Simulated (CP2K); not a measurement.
**B3LYP/6-31G(d) (spherical functions) run of SiHCl2F (SMILES F[SiH](Cl)Cl)**

Aim: the energy change on altering one bond length of SiHCl2F at B3LYP/6-31G* (spherical functions), from 2 runs. 

Program for the calculation: CP2K 2026.2.

2 further runs of the same task are left out: 1 that didn't finish, 1 set aside as unsound or not needed.

## Step 1: The system as given

The species is SiHCl2F (5 atoms), meant as a singlet with charge 0. As SMILES, `F[SiH](Cl)Cl`. Geometry: relaxed at PBE0-D4/def2-TZVP.

Bond lengths: F1–Si2 1.581 Å, Si2–Cl3 2.024 Å, Si2–Cl4 2.024 Å, Si2–H5 1.467 Å. Angles: F1–Si2–Cl3 108.4°, F1–Si2–Cl4 108.4°, Cl3–Si2–Cl4 110.2°, F1–Si2–H5 109.1°, Cl3–Si2–H5 110.4°, Cl4–Si2–H5 110.4°.

## Step 2: The energy at B3LYP/6-31G(d) (spherical functions)

File qs.inp:

```
&GLOBAL
  PROJECT_NAME qs
  RUN_TYPE ENERGY
  PRINT_LEVEL MEDIUM
&END GLOBAL

&FORCE_EVAL
  METHOD Quickstep
  &DFT
    BASIS_SET_FILE_NAME ./6_31gs.basis
    POTENTIAL_FILE_NAME POTENTIAL
    &QS
      METHOD GAPW
      EPS_DEFAULT 1.0E-10
    &END QS
    &MGRID
      CUTOFF 280
      REL_CUTOFF 50
      NGRIDS 4
    &END MGRID
    &POISSON
      PERIODIC NONE
      POISSON_SOLVER WAVELET
    &END POISSON
    &SCF
      SCF_GUESS ATOMIC
      EPS_SCF 1.0E-06
      MAX_SCF 50
      &OT
        MINIMIZER DIIS
        PRECONDITIONER FULL_ALL
      &END OT
      &OUTER_SCF
        EPS_SCF 1.0E-06
        MAX_SCF 10
      &END OUTER_SCF
    &END SCF
    &XC
      &XC_FUNCTIONAL
        &HYB_GGA_XC_B3LYP
        &END HYB_GGA_XC_B3LYP
      &END XC_FUNCTIONAL
      &HF
        FRACTION 0.2
        &SCREENING
          EPS_SCHWARZ 1.0E-10
        &END SCREENING
        &MEMORY
          MAX_MEMORY 1050
        &END MEMORY
      &END HF
    &END XC
    &PRINT
      &MOMENTS
        PERIODIC F
        REFERENCE COM
        MAX_MOMENT 1
      &END MOMENTS
      &MO_CUBES
        NLUMO 1
        NHOMO -1
        WRITE_CUBE F
      &END MO_CUBES
      &LOWDIN ON
      &END LOWDIN
      &HIRSHFELD OFF
      &END HIRSHFELD
    &END PRINT
  &END DFT
  &SUBSYS
    &CELL
      ABC 13 13 13
      PERIODIC NONE
    &END CELL
    &COORD
      F      0.035500    -0.682700     1.466900
      Si     0.115700    -0.048400     0.020800
      Cl    -0.511900     1.872300     0.131500
      Cl    -1.092800    -1.108700    -1.208300
      H      1.503300    -0.106100    -0.452400
    &END COORD
    &TOPOLOGY
      &CENTER_COORDINATES
      &END CENTER_COORDINATES
    &END TOPOLOGY
    &KIND F
      BASIS_SET 6-31Gs
      POTENTIAL ALL
      LEBEDEV_GRID 194
      RADIAL_GRID 100
    &END KIND
    &KIND Si
      BASIS_SET 6-31Gs
      POTENTIAL ALL
      LEBEDEV_GRID 194
      RADIAL_GRID 100
    &END KIND
    &KIND Cl
      BASIS_SET 6-31Gs
      POTENTIAL ALL
      LEBEDEV_GRID 194
      RADIAL_GRID 100
    &END KIND
    &KIND H
      BASIS_SET 6-31Gs
      POTENTIAL ALL
      LEBEDEV_GRID 194
      RADIAL_GRID 100
    &END KIND
  &END SUBSYS
&END FORCE_EVAL
```

Run with:

```
$ OMP_NUM_THREADS=1 cp2k.psmp qs.inp > qs.out
```

Standard output:

```text
CP2K| version string:                                       CP2K version 2026.2
[...]
 GLOBAL| Method name                                                        CP2K
[...]
 GLOBAL| Run type                                                         ENERGY
[...]
 DFT| Spin restricted Kohn-Sham (RKS) calculation                            RKS
 DFT| Multiplicity                                                             1
[...]
 DFT| Charge                                                                   0
[...]
 FUNCTIONAL| HYB_GGA_XC_B3LYP:
[...]
 QS| Method:                                                                GAPW
[...]
 QS| Density cutoff [a.u.]:                                                140.0
[...]
 QS| Relative density cutoff [a.u.]:                                        25.0
[...]
                             - Atoms:                                          5
[...]
                             - Spherical basis functions:                     70
[...]
 Number of electrons:                                                         58
[...]
     1 OT DIIS     0.15E+00   13.6     0.41464014     -1268.7093561204 -1.27E+03
[...]
     4 OT DIIS     0.15E+00    5.3     0.00000027     -1310.4771895957 -1.64E-10
  *** SCF run converged in     4 steps ***
[...]
  Overlap energy of the core charge distribution:               0.00000012419001
  Self energy of the core charge distribution:               -629.31912368181361
  Core Hamiltonian energy:                                   -696.99222331053340
  Hartree energy:                                             146.64458189740529
  Exchange-correlation energy:                                -13.69661380082007
  Hartree-Fock Exchange energy:                               -17.20772467241727
[...]
                     Mulliken Population Analysis
 #  Atom  Element  Kind  Atomic population                           Net charge
       1     F        1          9.350965                             -0.350965
       2     Si       2         13.206047                              0.793953
       3     Cl       3         17.198267                             -0.198267
       4     Cl       3         17.198300                             -0.198300
       5     H        4          1.046422                             -0.046422
 # Total charge                             58.000000                  0.000000
[...]
  Dipole moment [Debye]
    X=  0.1099339E+01 Y= -0.2368570E-01 Z= -0.4235521E+00  Total=      1.1783480
[...]
 HOMO - LUMO gap [eV] :    9.464666
 ENERGY| Total FORCE_EVAL ( QS ) energy [hartree]          -1310.477189595718528
[...]
```

Wall time 5.1 min (1 thread of Intel Xeon at 2.70GHz, shared host); peak memory 1 GiB.

## Step 3: The distorted shape

File gas.inp:

```
&GLOBAL
    PROJECT_NAME gas
    RUN_TYPE ENERGY
    PRINT_LEVEL MEDIUM
&END GLOBAL
&FORCE_EVAL
    METHOD QS
    &DFT
        BASIS_SET_FILE_NAME ./6_31gs.basis
        POTENTIAL_FILE_NAME POTENTIAL
        CHARGE 0
        MULTIPLICITY 1
        &QS
            METHOD GAPW
            EPS_DEFAULT 1.0E-10
        &END QS
        &MGRID
            CUTOFF 280
            REL_CUTOFF 50
            NGRIDS 4
        &END MGRID
        &POISSON
            PERIODIC NONE
            POISSON_SOLVER WAVELET
        &END POISSON
        &SCF
            SCF_GUESS ATOMIC
            EPS_SCF 1.0E-07
            MAX_SCF 100
            ADDED_MOS 5
            &DIAGONALIZATION
                ALGORITHM STANDARD
            &END DIAGONALIZATION
            &MIXING
                METHOD DIRECT_P_MIXING
                ALPHA 0.4
            &END MIXING
        &END SCF
        &XC
            &XC_FUNCTIONAL
                &HYB_GGA_XC_B3LYP
                &END HYB_GGA_XC_B3LYP
            &END XC_FUNCTIONAL
            &HF
                FRACTION 0.2
                &SCREENING
                    EPS_SCHWARZ 1.0E-10
                    SCREEN_ON_INITIAL_P F
                &END SCREENING
                &INTERACTION_POTENTIAL
                    POTENTIAL_TYPE COULOMB
                &END INTERACTION_POTENTIAL
                &MEMORY
                    MAX_MEMORY 1050
                &END MEMORY
            &END HF
        &END XC
        &PRINT
            &MOMENTS
                PERIODIC F
                REFERENCE COM
                MAX_MOMENT 1
            &END MOMENTS
            &MO ON
                ENERGIES T
                OCCUPATION_NUMBERS T
                NDIGITS 6
                &EACH
                    QS_SCF 0
                &END EACH
                ADD_LAST NUMERIC
            &END MO
            &LOWDIN ON
            &END LOWDIN
            &HIRSHFELD OFF
            &END HIRSHFELD
        &END PRINT
    &END DFT
    &SUBSYS
        &CELL
            ABC [angstrom] 13 13 13
            PERIODIC NONE
        &END CELL
        &COORD
            SCALED T
            F    0.47093015   0.41811538   0.60289231
            Si   0.47709938   0.46690769   0.49165385
            Cl   0.42882246   0.61465385   0.50016923
            Cl   0.38413785   0.38534615   0.39710769
            H    0.61586215   0.46113762   0.44433292
        &END COORD
        &KIND F
            BASIS_SET 6-31Gs
            POTENTIAL ALL
            LEBEDEV_GRID 194
            RADIAL_GRID 100
        &END KIND
        &KIND Si
            BASIS_SET 6-31Gs
            POTENTIAL ALL
            LEBEDEV_GRID 194
            RADIAL_GRID 100
        &END KIND
        &KIND Cl
            BASIS_SET 6-31Gs
            POTENTIAL ALL
            LEBEDEV_GRID 194
            RADIAL_GRID 100
        &END KIND
        &KIND H
            BASIS_SET 6-31Gs
            POTENTIAL ALL
            LEBEDEV_GRID 194
            RADIAL_GRID 100
        &END KIND
    &END SUBSYS
&END FORCE_EVAL
```

Run with:

```
$ OMP_NUM_THREADS=1 cp2k.psmp gas.inp > gas.out
```

Standard output:

```text
CP2K| version string:                                       CP2K version 2026.2
[...]
 GLOBAL| Method name                                                        CP2K
[...]
 GLOBAL| Run type                                                         ENERGY
[...]
 DFT| Spin restricted Kohn-Sham (RKS) calculation                            RKS
 DFT| Multiplicity                                                             1
[...]
 DFT| Charge                                                                   0
[...]
 FUNCTIONAL| HYB_GGA_XC_B3LYP:
[...]
 QS| Method:                                                                GAPW
[...]
 QS| Density cutoff [a.u.]:                                                140.0
[...]
 QS| Relative density cutoff [a.u.]:                                        25.0
[...]
                             - Atoms:                                          5
[...]
                             - Spherical basis functions:                     70
[...]
 Number of electrons:                                                         58
[...]
     1 P_Mix/Diag. 0.40E+00   11.7     0.45045698     -1310.8055636943 -1.31E+03
[...]
    13 DIIS/Diag.  0.21E-06    5.0     0.00000007     -1310.4385701649 -1.14E-12
  *** SCF run converged in    13 steps ***
[...]
  Overlap energy of the core charge distribution:               0.00000007540664
  Self energy of the core charge distribution:               -629.31912368181361
  Core Hamiltonian energy:                                   -697.17480930941736
  Hartree energy:                                             146.82250900182544
  Exchange-correlation energy:                                -13.63077748874374
  Hartree-Fock Exchange energy:                               -17.18643152058186
[...]
                     Mulliken Population Analysis
 #  Atom  Element  Kind  Atomic population                           Net charge
       1     F        1          9.341461                             -0.341461
       2     Si       2         13.220005                              0.779995
       3     Cl       3         17.177026                             -0.177026
       4     Cl       3         17.177059                             -0.177059
       5     H        4          1.084449                             -0.084449
 # Total charge                             58.000000                 -0.000000
[...]
  Dipole moment [Debye]
    X=  0.4574417E+00 Y=  0.3280987E-01 Z= -0.2709676E+00  Total=      0.5326845
 ENERGY| Total FORCE_EVAL ( QS ) energy [hartree]          -1310.438570164947350
[...]
```

It took 80 s on 1 thread of Intel Xeon at 2.70GHz, shared host; peak memory 1 GiB.

## Step 4: Outcome

Level: B3LYP/6-31G* (spherical functions).

```
                                                          quantity           value
                                         first shape: total energy  -1310.47719 Eh
                                        first shape: dipole moment          1.18 D
                                          first shape: HOMO energy        -9.30 eV
                                          first shape: LUMO energy         0.16 eV
                                        first shape: HOMO–LUMO gap         9.46 eV
                                     distorted shape: total energy  -1310.43857 Eh
                                    distorted shape: dipole moment          0.53 D
                                      distorted shape: HOMO energy        -9.01 eV
                                      distorted shape: LUMO energy        -1.14 eV
                                    distorted shape: HOMO–LUMO gap         7.86 eV
energy change with the Si2–H5 bond stretched from 1.467 to 1.907 Å        1.051 eV
```

What this shows: With the Si2–H5 bond stretched from 1.467 to 1.907 Å the energy rises by 1.05 eV (101 kJ/mol). The first shape isn't relaxed at this level, so the change isn't measured from a minimum.
